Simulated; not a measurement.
# Al5Cu4, 9 atoms: time against threads

Aim: measure how long a single point at PBE takes on Al5Cu4, and how the time changes with the share of the machine.

Program: an electronic-structure code (single point, PBE, plane waves PAW). Host: Arm Neoverse N1, 56 cores, 56 hardware threads, 90 GiB; it was booked for these runs alone, one at a time. Each run is timed once from launch to exit, start-up included.

## 1. What is computed

The cell holds 9 atoms in 145 Å³, 2×1×1 copies of a database cell, with one atom taken out.

## 2. The reference run

input.yaml reads:

```yaml
crystal:
  lattice:
    - [8.183904, 0.000000, 0.000000]
    - [-2.045976, 3.543734, 0.000000]
    - [0.000000, 0.000000, 4.992779]
  atoms:
    - { symbol: Al, position: [0.166666, 0.666667, 0.349925] }
    - { symbol: Al, position: [0.333334, 0.333333, 0.650075] }
    - { symbol: Cu, position: [0.166666, 0.666667, 0.839512] }
    - { symbol: Cu, position: [0.333334, 0.333333, 0.160488] }
    - { symbol: Al, position: [0.500000, 0.000000, 0.000000] }
    - { symbol: Al, position: [0.666667, 0.666667, 0.349925] }
    - { symbol: Al, position: [0.833333, 0.333333, 0.650075] }
    - { symbol: Cu, position: [0.666667, 0.666667, 0.839512] }
    - { symbol: Cu, position: [0.833333, 0.333333, 0.160488] }
kpoints:
  mp_grid: { grid: [3, 6, 4] }
hamiltonian:
  xc: pbe
scf:
  occupations: { method: methfessel_paxton, width: 0.2 }
output: { forces: true }
```

On the command line:

```
$ taskset -c 8-63 dft run input.yaml --threads 56 --backend cpu --max-ram 64GiB --events-out ev --progress --plain --runs-dir out
```

The log of the run, shortened:

```text
Warning: the atoms were moved onto the symmetric positions of the space group found under crystal.symmetry.tolerance 1.0e-5 (fractional; no operation is sought that the atoms, as they stand in a round, miss by more than
[...]
Pseudopotentials: kind: paw
Pseudopotential: Al, paw, valence charge 3, recommended cutoff 420 eV (normal), Al.paw
Pseudopotential: Cu, paw, valence charge 19, recommended cutoff 420 eV (normal), Cu.paw
Functional definition: PBE
[...]
Crystal: 9 atoms, lattice volume = 144.798 Å³
Basis set: ecut = 420 eV, 2803 PW (Γ), exchange–correlation on 120×60×72 points (8 copies of the dense FFT grid, shifted against one another)
Bands: 55, of which v1, the nominal top of the filled ones, is band 46 counted from 1 (45 counted from 0)
Symmetry: 4 space group operations
Space group: P2/m (ITA 10), of the structure as read, at distance tolerance 5.3e-5 Å
k-points: 28 of 72
[...]
SCF iter   1: F=—  HF=-29189.069643 eV  |F-HF|=—  |Δ(HF+E_count)|=         —  Δρ=2.82e-3  dr2=1.11e-2  ethr=1.77e-3  ⟨swp⟩=8.8  Hψ=6624  notcnv=0
[...]
SCF iter   9: F=-29189.070052 eV  HF=-29189.070052 eV  |F-HF|=1.56e-8  |Δ(HF+E_count)|=   1.32e-8  S|Δr|=    0.00e0  Δρ=4.52e-6  dr2=3.89e-8  ethr=1.59e-10  ⟨swp⟩=4.0  Hψ=5005  notcnv=0
[...]
SCF converged after 9 iterations
Stability not checked: this state was not tested for a lower state beside it, because cold or Methfessel-Paxton smearing, or corrected tetrahedra, fill the levels in a way that the test cannot read (fill_not_monotonic; see scf.lower_state_search)
Free energy (F): -29189.070052 eV
[...]
E sigma→0 (E₀):  -29189.067980 eV
Entropy (-TS):   -0.008291 eV (-0.921 meV/atom)
Fermi energy:    9.547154 eV
Step filling:    the computed levels leave a gap of 0.0485 eV = 0.2 smearing widths at the electron count; against every level under it full and every level over it empty, smearing changes F+E_penalty+E_count by -2.411 meV and its σ→0 estimate by -0.339 meV
[...]
--- Forces (eV/Å), atoms counted from 1 ---
  atom   1  Al    -0.14523045    -0.08384884    -0.16483356
  atom   2  Al    -0.13824410    -0.07981527     0.00783568
  atom   3  Cu    -0.23272517    -0.13436394     0.68287520
  atom   4  Cu    -0.19950551    -0.11518456    -0.38112720
  atom   5  Al     0.00000000     0.00000000    -0.00000000
  atom   6  Al     0.13824410     0.07981527    -0.00783568
  atom   7  Al     0.14523045     0.08384884     0.16483356
  atom   8  Cu     0.19950551     0.11518456     0.38112720
[...]
```

Wall time 1.1 s, CPU time 39 s, peak memory 1.4 GiB, 9 SCF iterations in all (56 threads).

Size of the job: 28 k-points, 2803 plane waves, 55 bands, 91 valence electrons, 4 symmetry operations.

Where the time went (the program's own counters):

| phase | seconds | share of the wall time |
| --- | --- | --- |
| diag | 0.44 | 41 % |
| complement_search | 0.077 | 7 % |
| density | 0.076 | 7 % |
| potential | 0.069 | 6 % |
| mixing | 0.038 | 4 % |

## 3. On 8 threads

input.yaml is that of step 2.

On the command line:

```
$ taskset -c 8-63 dft run input.yaml --threads 8 --backend cpu --max-ram 64GiB --events-out ev --progress --plain --runs-dir out
```

The log of the run, shortened:

```text
Warning: the atoms were moved onto the symmetric positions of the space group found under crystal.symmetry.tolerance 1.0e-5 (fractional; no operation is sought that the atoms, as they stand in a round, miss by more than
pinning: not binding workers (pin `auto` leaves the workers unbound: those that work in every phase are 16 at the most and take half of the cores in the planning thread's mask or fewer, and bound, runs started alike would share the same CPUs; alone on the mach
[...]
[... 4 set-up lines as earlier in the session ...]
[...]
Crystal: 9 atoms, lattice volume = 144.798 Å³
Basis set: ecut = 420 eV, 2803 PW (Γ), exchange–correlation on 120×60×72 points (8 copies of the dense FFT grid, shifted against one another)
[...]
Stability not checked: this state was not tested for a lower state beside it, because cold or Methfessel-Paxton smearing, or corrected tetrahedra, fill the levels in a way that the test cannot read (fill_not_monotonic; see scf.lower_state_search)
Free energy (F): -29189.070052 eV
[...]
E sigma→0 (E₀):  -29189.067980 eV
Entropy (-TS):   -0.008291 eV (-0.921 meV/atom)
Fermi energy:    9.547154 eV
Step filling:    the computed levels leave a gap of 0.0485 eV = 0.2 smearing widths at the electron count; against every level under it full and every level over it empty, smearing changes F+E_penalty+E_count by -2.411 meV and its σ→0 estimate by -0.339 meV
[...]
--- Forces (eV/Å), atoms counted from 1 ---
  atom   1  Al    -0.14523045    -0.08384884    -0.16483356
  atom   2  Al    -0.13824411    -0.07981527     0.00783569
  atom   3  Cu    -0.23272518    -0.13436394     0.68287518
  atom   4  Cu    -0.19950549    -0.11518455    -0.38112723
  atom   5  Al     0.00000000     0.00000000     0.00000000
  atom   6  Al     0.13824411     0.07981527    -0.00783569
  atom   7  Al     0.14523045     0.08384884     0.16483356
  atom   8  Cu     0.19950549     0.11518455     0.38112723
[...]
```

Wall time 3.1 s, CPU time 23 s, peak memory 0.78 GiB, 9 SCF iterations in all (8 threads).

## 4. On 1 thread

input.yaml is that of step 3.

On the command line:

```
$ taskset -c 8-63 dft run input.yaml --threads 1 --backend cpu --max-ram 64GiB --events-out ev --progress --plain --runs-dir out
```

The log of the run, shortened:

```text
Warning: the atoms were moved onto the symmetric positions of the space group found under crystal.symmetry.tolerance 1.0e-5 (fractional; no operation is sought that the atoms, as they stand in a round, miss by more than
[...]
[... 4 set-up lines as earlier in the session ...]
[...]
Crystal: 9 atoms, lattice volume = 144.798 Å³
Basis set: ecut = 420 eV, 2803 PW (Γ), exchange–correlation on 120×60×72 points (8 copies of the dense FFT grid, shifted against one another)
Bands: 55, of which v1, the nominal top of the filled ones, is band 46 counted from 1 (45 counted from 0)
[... 2 set-up lines as earlier in the session ...]
k-points: 28 of 72
[...]
--- Forces (eV/Å), atoms counted from 1 ---
  atom   1  Al    -0.14523045    -0.08384884    -0.16483358
  atom   2  Al    -0.13824409    -0.07981526     0.00783569
  atom   3  Cu    -0.23272516    -0.13436393     0.68287519
  atom   4  Cu    -0.19950549    -0.11518455    -0.38112723
  atom   5  Al     0.00000000    -0.00000000     0.00000000
  atom   6  Al     0.13824409     0.07981526    -0.00783569
  atom   7  Al     0.14523045     0.08384884     0.16483358
  atom   8  Cu     0.19950549     0.11518455     0.38112723
[...]
```

Wall time 21 s, CPU time 21 s, peak memory 0.51 GiB, 9 SCF iterations in all (1 thread).

## 5. Scaling over threads

```csv
threads,wall time,speed-up,efficiency,CPU time
1,21 s,1,100 %,21 s
8,3.1 s,6.8,85 %,23 s
56,1.1 s,20,35 %,39 s
```

## 6. Results

| quantity | value |
| --- | --- |
| reference | 1.1 s on 56 threads |
| fastest over threads | 1.1 s on 56 |
| speed-up from 1 to 56 threads | 20 (35 % efficient) |

What this shows: Going from 1 to 56 threads cuts the time by a factor of 20, 35 % of the ideal. Efficiency stays over one half up to 8 threads among the points run; beyond that, several jobs side by side use the machine better. At a few seconds, start-up and serial parts weigh heavily. In the reference run the eigensolver takes 41 % of the time. The figures hold for this build, input and host.
